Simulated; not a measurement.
# Sn2Sb2Te: from a guess to a relaxed structure, part 2 of 2

The task: take a trial cell of Sn2Sb2Te to zero force and stress.

DFT PBE, scalar-relativistic, plane waves, PAW. The steps go on from the part before.

## 4. Relaxation on the finer mesh

The end of the coarse run is made exact in the group found at a tolerance of 0.06 Å and reduced to its primitive cell.

Input file input.yaml:

```yaml
crystal:
  lattice:
    - [4.2788662939, 0.0, 0.0]
    - [-2.1394331469, 3.7056069099, 0.0]
    - [0.0, 0.0, 9.6307167085]
  atoms:
    - { symbol: Sn, position: [0.3333333333, 0.6666666667, 0.1031220453] }
    - { symbol: Sn, position: [0.6666666667, 0.3333333333, 0.8968779547] }
    - { symbol: Sb, position: [0.3333333333, 0.6666666667, 0.7079479159] }
    - { symbol: Sb, position: [0.6666666667, 0.3333333333, 0.2920520841] }
    - { symbol: Te, position: [0.0, 0.0, 0.5] }
basis:
  ecutwfc: 420
kpoints:
  mp_grid: { grid: [12, 12, 4] }
hamiltonian:
  xc: pbe
scf:
  occupations: { method: gaussian, width: 0.1 }
output:
  forces: true
  stress: true
  eigenvalues: true
  write_density: true
  write_potential: true
  elf: true
  volumetric_format: npy
relax:
  adjacent_minimum: "off"
  f_tol: 0.01
  max_steps: 80
  cell: { stress_tol: 0.05 }
```

The run is started by

```bash
$ dft run input.yaml --threads 1 --pin off --max-ram 2560MiB --backend cpu --events-out ev --progress --plain --runs-dir out
```

Output:

```text
Warning: RAYON_NUM_THREADS=1 ignored (pool sized by the plan → 1); use --threads N
Engine: dft, x86_64-unknown-linux-gnu
Pseudopotentials: kind: paw
Pseudopotential: Sn, paw, valence charge 14, recommended cutoff 420 eV (normal), Sn.paw
Pseudopotential: Sb, paw, valence charge 15, recommended cutoff 420 eV (normal), Sb.paw
Pseudopotential: Te, paw, valence charge 16, recommended cutoff 420 eV (normal), Te.paw
Functional definition: PBE
  parameter kappa = 0.804
  parameter beta = 0.06672455060314922
  exchange = pbe_x(kappa = kappa, mu = beta*pi^2/3)
  correlation = pbe_c(beta = beta)
Crystal: 5 atoms, lattice volume = 152.703 Å³
Basis set: ecut = 420 eV, 3003 PW (Γ), exchange–correlation on 60×60×144 points (8 copies of the dense FFT grid, shifted against one another)
Bands: 45, of which v1, the nominal top of the filled ones, is band 37 counted from 1 (36 counted from 0)
Symmetry: 12 space group operations
Space group: P-3m1 (ITA 164), of the structure as read, at distance tolerance 5.3e-5 Å
k-points: 69 of 576
Non-local potential: Sn, projectors of the file, l = 0: 2, l = 1: 2, l = 2: 2, l = 3: 2
Non-local potential: Sb, projectors of the file, l = 0: 2, l = 1: 2, l = 2: 2, l = 3: 2
Non-local potential: Te, projectors of the file, l = 0: 2, l = 1: 2, l = 2: 2, l = 3: 2
PAW form: soft (Blöchl's): semilocal exchange-correlation on the pseudo side does not see the compensation charge
PAW one-centre angular grid: Sn, 590 points (default); XC on 64 Gauss nodes
PAW one-centre angular grid: Sb, 590 points (default); XC on 64 Gauss nodes
PAW one-centre angular grid: Te, 590 points (default); XC on 64 Gauss nodes
Initial density: superposition of atomic densities (neutral atoms: chi_scale 0, normalization atom), corrected by the library's trained network
Initial wavefunctions: pseudopotential atomic-orbital guess
Functional: x = pbe(κ = 0.804, μ = 0.2195149727645171), c = pbe(β = 0.06672455060314922)
SCF iter   1: F=—  HF=-31997.083034 eV  |F-HF|=—  |Δ(HF+E_count)|=         —  Δρ=1.73e-3  dr2=2.82e-2  ethr=1.77e-3  ⟨swp⟩=8.8  Hψ=13337  notcnv=0  defer=6
preconditioner: auto → Kerker (q_TF=auto, 2.418 Å⁻¹)  [metal: Δε(μ)=0.005 eV  Ē_g=7.808 eV  σ=0.100 eV  W_gap=0.03  n_scr=36 (ndim 8)  ℏωp=14.7 eV  f_vac=0.003  D(μ)=3.16/eV (n_scr^D=22)]
SCF iter   2: F=—  HF=-31997.078306 eV  |F-HF|=—  |Δ(HF+E_count)|=   4.73e-3  Δρ=1.02e-3  dr2=1.07e-2  ethr=3.81e-5  ⟨swp⟩=1.7  Hψ=3869  notcnv=0  defer=7
SCF iter   3: F=—  HF=-31997.077508 eV  |F-HF|=—  |Δ(HF+E_count)|=   7.98e-4  Δρ=4.67e-4  dr2=1.41e-3  ethr=1.44e-5  ⟨swp⟩=2.2  Hψ=3664  notcnv=0  defer=7
SCF iter   4: F=—  HF=-31997.077284 eV  |F-HF|=—  |Δ(HF+E_count)|=   2.24e-4  Δρ=2.38e-4  dr2=3.57e-4  ethr=1.90e-6  ⟨swp⟩=1.7  Hψ=3310  notcnv=0  defer=7
SCF iter   5: F=—  HF=-31997.077239 eV  |F-HF|=—  |Δ(HF+E_count)|=   4.43e-5  Δρ=1.00e-4  dr2=1.66e-5  ethr=4.83e-7  ⟨swp⟩=2.8  Hψ=5109  notcnv=0  defer=7
SCF iter   6: F=—  HF=-31997.077242 eV  |F-HF|=—  |Δ(HF+E_count)|=   3.01e-6  Δρ=2.40e-5  dr2=1.68e-6  ethr=2.24e-8  ⟨swp⟩=2.1  Hψ=5200  notcnv=0  defer=7
SCF iter   7: F=—  HF=-31997.077243 eV  |F-HF|=—  |Δ(HF+E_count)|=   7.96e-7  Δρ=1.01e-5  dr2=4.04e-7  ethr=2.28e-9  ⟨swp⟩=3.0  Hψ=5621  notcnv=0  defer=7
SCF iter   8: F=-31997.077243 eV  HF=-31997.077243 eV  |F-HF|=6.14e-9  |Δ(HF+E_count)|=   1.76e-7  Δρ=3.99e-6  dr2=5.09e-8  ethr=1.35e-10  ⟨swp⟩=15.8  Hψ=23742  notcnv=0
SCF 1 converged in 8 iterations: F = -31997.077243 eV  dr2 = 5.09e-8
relax step   1: F+E_penalty+E_count = -31997.07724338 eV  Δ(F+E_penalty+E_count) = +0.000e0 eV  max|allowed force component| = 8.457e-2 eV/Å  Δτ_max = 0.0000 Å  P = +0.147 GPa  Ω = 152.703 Å³  (8 SCF iters, dr2 threshold 1.00e-7 eV, accepted)
Crystal: 5 atoms, lattice volume = 153.874 Å³
Basis set: ecut = 420 eV, 2989 PW (Γ), exchange–correlation on 60×60×144 points (8 copies of the dense FFT grid, shifted against one another)
Initial density: handed on by an earlier stage of this run
Initial wavefunctions: those handed on with the density
iter 1 solved again at ethr=7.82e-6 eV; its pass at ethr=3.10e-3 eV (dr2=5.79e-3 eV) is discarded
SCF iter   1: F=—  HF=-31997.089582 eV  |F-HF|=—  |Δ(HF+E_count)|=         —  Δρ=8.71e-4  dr2=5.74e-3  ethr=7.82e-6  ⟨swp⟩=1.7  Hψ=16566  notcnv=0
preconditioner: auto → Kerker (q_TF=auto, 2.415 Å⁻¹)  [metal: Δε(μ)=0.016 eV  Ē_g=7.801 eV  σ=0.100 eV  W_gap=0.09  n_scr=36 (ndim 8)  ℏωp=14.7 eV  f_vac=0.008  D(μ)=2.86/eV (n_scr^D=22)]
SCF iter   2: F=—  HF=-31997.089229 eV  |F-HF|=—  |Δ(HF+E_count)|=   3.52e-4  Δρ=5.25e-4  dr2=2.52e-3  ethr=7.75e-6  ⟨swp⟩=1.0  Hψ=3105  notcnv=0
SCF iter   3: F=—  HF=-31997.088995 eV  |F-HF|=—  |Δ(HF+E_count)|=   2.34e-4  Δρ=1.12e-4  dr2=1.36e-4  ethr=3.40e-6  ⟨swp⟩=1.3  Hψ=3131  notcnv=0
SCF iter   4: F=—  HF=-31997.088988 eV  |F-HF|=—  |Δ(HF+E_count)|=   7.63e-6  Δρ=6.34e-5  dr2=2.06e-5  ethr=1.83e-7  ⟨swp⟩=1.7  Hψ=3272  notcnv=0
SCF iter   5: F=—  HF=-31997.088988 eV  |F-HF|=—  |Δ(HF+E_count)|=   5.38e-8  Δρ=2.14e-5  dr2=2.38e-6  ethr=2.79e-8  ⟨swp⟩=2.0  Hψ=3786  notcnv=0
SCF iter   6: F=-31997.088988 eV  HF=-31997.088988 eV  |F-HF|=4.51e-8  |Δ(HF+E_count)|=   4.89e-7  Δρ=5.56e-6  dr2=7.36e-8  ethr=6.34e-10  ⟨swp⟩=13.5  Hψ=24843  notcnv=0
SCF 2 converged in 6 iterations: F = -31997.088988 eV  dr2 = 7.36e-8
relax step   2: F+E_penalty+E_count = -31997.08898845 eV  Δ(F+E_penalty+E_count) = -1.175e-2 eV  max|allowed force component| = 3.200e-2 eV/Å  Δτ_max = 0.0167 Å  P = +0.007 GPa  Ω = 153.874 Å³  energy of the carried Pulay correction = -2.179e-4 eV  (6 SCF iters, dr2 threshold 4.69e-7 eV, accepted)
Crystal: 5 atoms, lattice volume = 154.046 Å³
Basis set: ecut = 420 eV, 3001 PW (Γ), exchange–correlation on 60×60×144 points (8 copies of the dense FFT grid, shifted against one another)
iter 1 solved again at ethr=1.19e-6 eV; its pass at ethr=3.10e-3 eV (dr2=8.79e-4 eV) is discarded
SCF iter   1: F=—  HF=-31997.090048 eV  |F-HF|=—  |Δ(HF+E_count)|=         —  Δρ=3.96e-4  dr2=9.07e-4  ethr=1.19e-6  ⟨swp⟩=2.3  Hψ=15138  notcnv=0
preconditioner: auto → Kerker (q_TF=auto, 2.414 Å⁻¹)  [metal: Δε(μ)=0.007 eV  Ē_g=7.801 eV  σ=0.100 eV  W_gap=0.04  n_scr=36 (ndim 8)  ℏωp=14.7 eV  f_vac=0.009  D(μ)=2.80/eV (n_scr^D=22)]
SCF iter   2: F=—  HF=-31997.089984 eV  |F-HF|=—  |Δ(HF+E_count)|=   6.42e-5  Δρ=2.30e-4  dr2=3.76e-4  ethr=1.19e-6  ⟨swp⟩=1.0  Hψ=3105  notcnv=0
SCF iter   3: F=—  HF=-31997.089951 eV  |F-HF|=—  |Δ(HF+E_count)|=   3.38e-5  Δρ=4.96e-5  dr2=2.58e-5  ethr=5.08e-7  ⟨swp⟩=1.2  Hψ=3122  notcnv=0
SCF iter   4: F=—  HF=-31997.089950 eV  |F-HF|=—  |Δ(HF+E_count)|=   1.41e-8  Δρ=2.65e-5  dr2=3.90e-6  ethr=3.48e-8  ⟨swp⟩=1.4  Hψ=3249  notcnv=0
SCF iter   5: F=—  HF=-31997.089950 eV  |F-HF|=—  |Δ(HF+E_count)|=   7.86e-8  Δρ=1.02e-5  dr2=5.25e-7  ethr=5.27e-9  ⟨swp⟩=2.1  Hψ=4308  notcnv=0
SCF iter   6: F=-31997.089950 eV  HF=-31997.089950 eV  |F-HF|=7.97e-9  |Δ(HF+E_count)|=   7.38e-8  Δρ=3.00e-6  dr2=2.24e-8  ethr=8.65e-11  ⟨swp⟩=9.5  Hψ=23425  notcnv=0
SCF 3 converged in 6 iterations: F = -31997.089950 eV  dr2 = 2.24e-8
relax step   3: F+E_penalty+E_count = -31997.08995050 eV  Δ(F+E_penalty+E_count) = -9.620e-4 eV  max|allowed force component| = 2.422e-3 eV/Å  Δτ_max = 0.0094 Å  P = +0.066 GPa  Ω = 154.046 Å³  energy of the carried Pulay correction = -2.498e-4 eV  (6 SCF iters, dr2 threshold 6.40e-8 eV, accepted)
[... 10 lines left out ...]
relax step   4: F+E_penalty+E_count = -31997.08989720 eV  Δ(F+E_penalty+E_count) = +5.330e-5 eV  max|allowed force component| = 1.462e-2 eV/Å  Δτ_max = 0.0036 Å  P = -0.018 GPa  Ω = 154.304 Å³  energy of the carried Pulay correction = -2.975e-4 eV  (5 SCF iters, dr2 threshold 2.67e-8 eV, rejected (line search))
[... 12 lines left out ...]
relax step   5: F+E_penalty+E_count = -31997.08997355 eV  Δ(F+E_penalty+E_count) = -2.306e-5 eV  max|allowed force component| = 1.633e-3 eV/Å  Δτ_max = 0.0001 Å  P = +0.014 GPa  Ω = 154.201 Å³  energy of the carried Pulay correction = -2.784e-4 eV  (8 SCF iters, accepted)
Basis set: ecut = 420 eV, 3001 PW (Γ), exchange–correlation on 60×60×128 points (8 copies of the dense FFT grid, shifted against one another)
Initial wavefunctions: pseudopotential atomic-orbital guess (no wavefunctions were taken with the density)
iter 1 solved again at ethr=3.67e-7 eV; its pass at ethr=3.10e-3 eV (dr2=2.72e-4 eV) is discarded
SCF iter   1: F=—  HF=-31997.090025 eV  |F-HF|=—  |Δ(HF+E_count)|=         —  Δρ=9.96e-5  dr2=4.10e-7  ethr=3.67e-7  ⟨swp⟩=3.1  Hψ=21150  notcnv=0
preconditioner: auto → Kerker (q_TF=auto, 2.414 Å⁻¹)  [metal: Δε(μ)=0.009 eV  Ē_g=7.794 eV  σ=0.100 eV  W_gap=0.05  n_scr=36 (ndim 8)  ℏωp=14.6 eV  f_vac=0.009  D(μ)=2.80/eV (n_scr^D=22)]
SCF iter   2: F=—  HF=-31997.090186 eV  |F-HF|=—  |Δ(HF+E_count)|=   1.61e-4  Δρ=5.05e-5  dr2=1.05e-7  ethr=5.53e-10  ⟨swp⟩=2.8  Hψ=5795  notcnv=0
SCF iter   3: F=—  HF=-31997.090245 eV  |F-HF|=—  |Δ(HF+E_count)|=   5.89e-5  Δρ=5.45e-6  dr2=2.82e-9  ethr=1.41e-10  ⟨swp⟩=2.0  Hψ=3883  notcnv=0
SCF iter   4: F=—  HF=-31997.090245 eV  |F-HF|=—  |Δ(HF+E_count)|=   6.17e-7  Δρ=6.27e-7  dr2=2.68e-10  ethr=3.82e-12  ⟨swp⟩=2.0  Hψ=5325  notcnv=0
SCF iter   5: F=-31997.090245 eV  HF=-31997.090245 eV  |F-HF|=1.46e-11  |Δ(HF+E_count)|=  9.46e-11  Δρ=8.44e-8  dr2=1.08e-11  ethr=1.00e-12  ⟨swp⟩=9.1  Hψ=18525  notcnv=0
SCF 6 converged in 5 iterations: F = -31997.090245 eV  dr2 = 1.08e-11
relax step   6: F+E_penalty+E_count = -31997.09024532 eV  Δ(F+E_penalty+E_count) = -2.718e-4 eV  max|allowed force component| = 1.631e-3 eV/Å  Δτ_max = 0.0000 Å  P = +0.013 GPa  Ω = 154.201 Å³  stress off target by 2.78e-2 GPa  SCF on the basis re-selected at this cell (its energy is not comparable with the rows above)  (5 SCF iters)
basis re-selected at this cell: Δ(F+E_penalty+E_count) = -2.718e-4 eV, ΔP = -0.001 GPa vs the last step (what re-selecting the basis moved, of the pressure what is left beyond the Pulay correction that the steps carried, after the strain that the cell walked since its last selection, with what the two solves' SCF thresholds leave and, on support functions, any second-order correction that the steps lacked; it is no measure of the basis error at this ecutwfc). The dense FFT grid was sized anew with the basis: this SCF ran on 30×30×64 points, the steps before it on 30×30×72, so part of this shift can come from that change (see relax.cell in the input reference). This SCF's stress stands 2.78e-2 GPa from its target on what of the cell is left free (relax.cell.stress_tol is 5.00e-2 GPa) and its largest allowed force component is 1.63e-3 eV/Å (relax.f_tol is 1.00e-2 eV/Å): within both
SCF converged after 5 iterations
Free energy (F): -31997.090245 eV
Harris-Foulkes:  -31997.090245 eV  (|F-HF|=1.46e-11)
Internal energy: -31997.076226 eV  (E = F + TS)
E sigma→0 (E₀):  -31997.083235 eV
Entropy (-TS):   -0.014020 eV (-2.804 meV/atom)
Fermi energy:    9.399270 eV
--- Per-component energies (eV) ---
  E_band       = -804.474077
  E_kinetic    = 964.718105
  E_local      = -6331.740268  (includes V_loc(G=0)·N_el)
  E_nonlocal   = 348.383762
  E_hartree    = 3388.809177
  E_xc         = -1165.259544
  E_vxc        = -487.192071  (∫ρ·V_xc dr)
  E_paw        = -22083.800762  (= ΣΔE_a)
  E_vpaw       = -2076.261693  (= ΣTr[D̂ρ^β])
  E_aug_tail   = -0.000186  (compensation charges beyond the density's cutoff)
  E_ewald      = -7118.186509
  E_smearing   = -0.014020  (= −TS)
  E_closure    = 0.000000  (closes the sum)
  Σ components = -31997.090245   (vs F -31997.090245, Δ=0.00e0)
--- Forces (eV/Å), atoms counted from 1 ---
  atom   1  Sn     0.00000000     0.00000000    -0.00005931
  atom   2  Sn    -0.00000000    -0.00000000     0.00005931
  atom   3  Sb     0.00000000     0.00000000    -0.00163133
  atom   4  Sb    -0.00000000    -0.00000000     0.00163133
  atom   5  Te     0.00000000     0.00000000     0.00000000
  max |Σ_I F_I| component: 9.25e-18 eV/Å
--- Stress (GPa, compression-positive) ---
        0.005433      -0.000000       0.000000
       -0.000000       0.005433      -0.000000
        0.000000       0.000000       0.027769
  P = ⅓ Tr σ = 0.0129 GPa (0.129 kbar)
--- Band table (eV; the first three rows and the last of 69) ---
  k-point 0: bands = ["-27.7572", "-27.7508", "-27.7508", "-27.7380", "-27.7380", "-19.6821", "-19.6818", "-19.6722", "-19.6722", "-19.6721", "-19.6721", "-19.6389", "-19.6389", "-19.6387", "-19.6387", "-12.0577", "-12.0577", "-12.0119", "-12.0119", "-12.0068", "-11.9446", "-11.9446", "-11.9286", "-11.8855", "-11.8855", "-3.1400", "-1.0077", "-0.7245", "2.9385", "4.4798", "7.6547", "7.6547", "8.2118", "8.6523", "8.6523", "9.0850", "9.9712", "9.9712", "10.8737", "10.9914", "11.1371", "11.1371", "12.4766", "12.4766", "14.0905"]
  k-point 1: bands = ["-27.7572", "-27.7508", "-27.7508", "-27.7380", "-27.7380", "-19.6821", "-19.6818", "-19.6722", "-19.6722", "-19.6721", "-19.6721", "-19.6389", "-19.6389", "-19.6388", "-19.6388", "-12.0577", "-12.0577", "-12.0119", "-12.0119", "-12.0068", "-11.9446", "-11.9446", "-11.9286", "-11.8855", "-11.8855", "-3.1166", "-1.4004", "-0.1494", "2.3278", "5.0957", "7.6378", "7.6378", "7.9057", "8.7893", "8.7893", "9.3020", "9.6510", "9.6510", "10.2787", "11.4939", "11.4939", "11.6307", "12.3655", "12.3655", "13.8048"]
  k-point 2: bands = ["-27.7572", "-27.7508", "-27.7508", "-27.7380", "-27.7380", "-19.6821", "-19.6817", "-19.6721", "-19.6721", "-19.6721", "-19.6721", "-19.6389", "-19.6389", "-19.6388", "-19.6388", "-12.0577", "-12.0577", "-12.0119", "-12.0119", "-12.0068", "-11.9446", "-11.9446", "-11.9286", "-11.8855", "-11.8855", "-3.0911", "-1.5921", "0.3326", "1.7537", "5.6399", "7.5593", "7.6224", "7.6224", "9.0992", "9.0992", "9.2174", "9.2174", "9.6367", "9.8308", "11.9758", "11.9758", "12.0188", "12.0765", "12.0765", "13.5312"]
  k-point 68: bands = ["-27.7564", "-27.7511", "-27.7511", "-27.7372", "-27.7372", "-19.6796", "-19.6796", "-19.6743", "-19.6730", "-19.6730", "-19.6730", "-19.6366", "-19.6364", "-19.6364", "-19.6364", "-12.0550", "-11.9947", "-11.9947", "-11.9939", "-11.9810", "-11.9810", "-11.9517", "-11.9415", "-11.9415", "-11.8924", "-1.6846", "0.2391", "0.2391", "2.2662", "2.2662", "4.8020", "5.8086", "5.8086", "6.4416", "6.4416", "7.2065", "7.3909", "11.2235", "11.2235", "12.2980", "12.4055", "12.4055", "13.4576", "15.3802", "15.3802"]
--- Relaxed structure (5 steps of the walk, 4 accepted, 1 SCFs on fresh bases) ---
  F+E_penalty+E_count = -31997.09024532 eV   max|allowed force component| = 1.631e-3 eV/Å   (the final SCF, on the basis selected at the relaxed cell)
  cell:  # Å, volume = 154.2010 Å³
    - [4.337282718353539, -2.926177476954117e-11, 3.4947921461321354e-33]
    - [-2.168641359151428, 3.756197017504022, -4.87360326567453e-19]
    - [-8.534293990257085e-30, -1.2666290176609018e-18, 9.465008804049097]
  atoms:
    - { symbol: Sn, position: [0.3333333333333332, 0.6666666666666666, 0.10581588521590131] }
    - { symbol: Sn, position: [0.6666666666666666, 0.3333333333333333, 0.8941841147840989] }
    - { symbol: Sb, position: [0.3333333333333332, 0.6666666666666666, 0.7099668085566075] }
    - { symbol: Sb, position: [0.6666666666666666, 0.3333333333333333, 0.29003319144339246] }
    - { symbol: Te, position: [2.407412430484045e-35, 0.0, 0.5] }
```

It took 5.9 min on 1 thread of Intel Xeon at 2.50GHz (Skylake/Cascade Lake), shared host; peak memory 0.69 GiB.

The steps of the relaxation:

| step | E - E(step 1) (eV/cell) | largest force component (eV/Å) | pressure (GPa) | volume (Å³) |
| --- | --- | --- | --- | --- |
| 1 | 0.0000 | 0.0846 | 0.15 | 152.70 |
| 2 | -0.0117 | 0.0320 | 0.01 | 153.87 |
| 3 | -0.0127 | 0.0024 | 0.07 | 154.05 |
| 4 | -0.0127 | 0.0146 | -0.02 | 154.30 |
| 5 | -0.0127 | 0.0016 | 0.01 | 154.20 |
| 6 | -0.0130 | 0.0016 | 0.01 | 154.20 |

Step 1 is the start. Step 6 repeats the geometry before it on a plane-wave basis chosen anew for that cell, so its energy need not be comparable with the rows above. Step 4 was tried and not accepted.

|  | before | after | change |
| --- | --- | --- | --- |
| a (Å) | 4.279 | 4.337 | +1.4 % |
| b (Å) | 4.279 | 4.337 | +1.4 % |
| c (Å) | 9.631 | 9.465 | -1.7 % |
| volume (Å³/atom) | 30.54 | 30.84 | +1.0 % |
| shortest distance (Å) | 3.068 | 3.051 | -0.5 % |
| space group (0.01 Å) | P-3m1 | P-3m1 | same |

The run keeps the 12 symmetry operations of the start, so it could not have lowered the symmetry.

Density in a lattice plane of the grid's cell (edges 4.34 and 9.47 Å, at 0.333 of the third edge), which holds Sn and Sb.

Values in e/Å³, 12 rows by 6 columns:
```
 0.14  0.06  0.14  1.57 12.27  1.69
 0.15  0.10  0.15  0.70  3.47  0.73
 0.16  0.21  0.17  0.14  0.15  0.14
 0.14  0.24  0.15  0.05  0.03  0.05
 0.14  0.24  0.14  0.04  0.02  0.04
 0.18  0.29  0.17  0.06  0.04  0.07
 0.14  0.15  0.14  0.18  0.27  0.19
 0.14  0.06  0.15  0.98  7.86  1.04
 0.16  0.08  0.17  1.05  9.02  1.12
 0.15  0.15  0.15  0.21  0.30  0.21
 0.14  0.20  0.14  0.10  0.09  0.10
 0.12  0.10  0.12  0.25  0.48  0.25
```
Columns run along the first of these edges and rows up along the second, over one cell in 6 and 12 even steps from the bottom left corner. Atoms in the plane (fractional): Sn at (0.67, 0.89), Sb at (0.67, 0.29).

ELF in the same plane.

Ten even steps from '0' (0.00) to '9' (0.60):
```
6335652245
6225540025
6435651035
7667755556
7877655556
7777532224
5776310012
5786310002
7998410013
8999621114
7998545544
5665676676
5224763257
7215740026
7326850037
7556865568
6556665566
6556532234
6666544445
5555665556
```
Columns run along the first of these edges and rows up along the second, over one cell in 10 and 20 even steps from the bottom left corner. Atoms in the plane (fractional): Sn at (0.67, 0.89), Sb at (0.67, 0.29).

Both are smooth fields of the valence electrons: close to the nuclei they are not physical.

The highest ELF values outside the cores: 0.62 on the Te–Sb line, 1.3 Å from Te; 0.60 on the Sb–Sn line, 1.4 Å from Sb; 0.46 on the Sn–Sn line, 1.6 Å from Sn.

## 5. Summary of results

The summary covers parts 1 to 2. Changes of volume or cell count from the first structure of part 1.

```
                              quantity                                                                       value
symmetry at the end (tolerance 0.05 Å)                                                 space group P-3m1 (No. 164)
                     conventional cell  a = 4.337 Å, b = 4.337 Å, c = 9.465 Å, α = 90.00°, β = 90.00°, γ = 120.00°
                                volume                                                               30.84 Å³/atom
     energy over the elements, grey Sn                                                               +0.06 eV/atom
                       gap on the mesh                                                                none (metal)
```

In words: The space group P-3m1 (No. 164) is kept, and the volume per atom shrinks by 10.3 % from the first guess. The formation energy is positive, so the separate elements lie lower. No finished test with a distortion of lower symmetry is shown, so the end may be a saddle point. The runs treat Sb, Te without spin-orbit coupling.
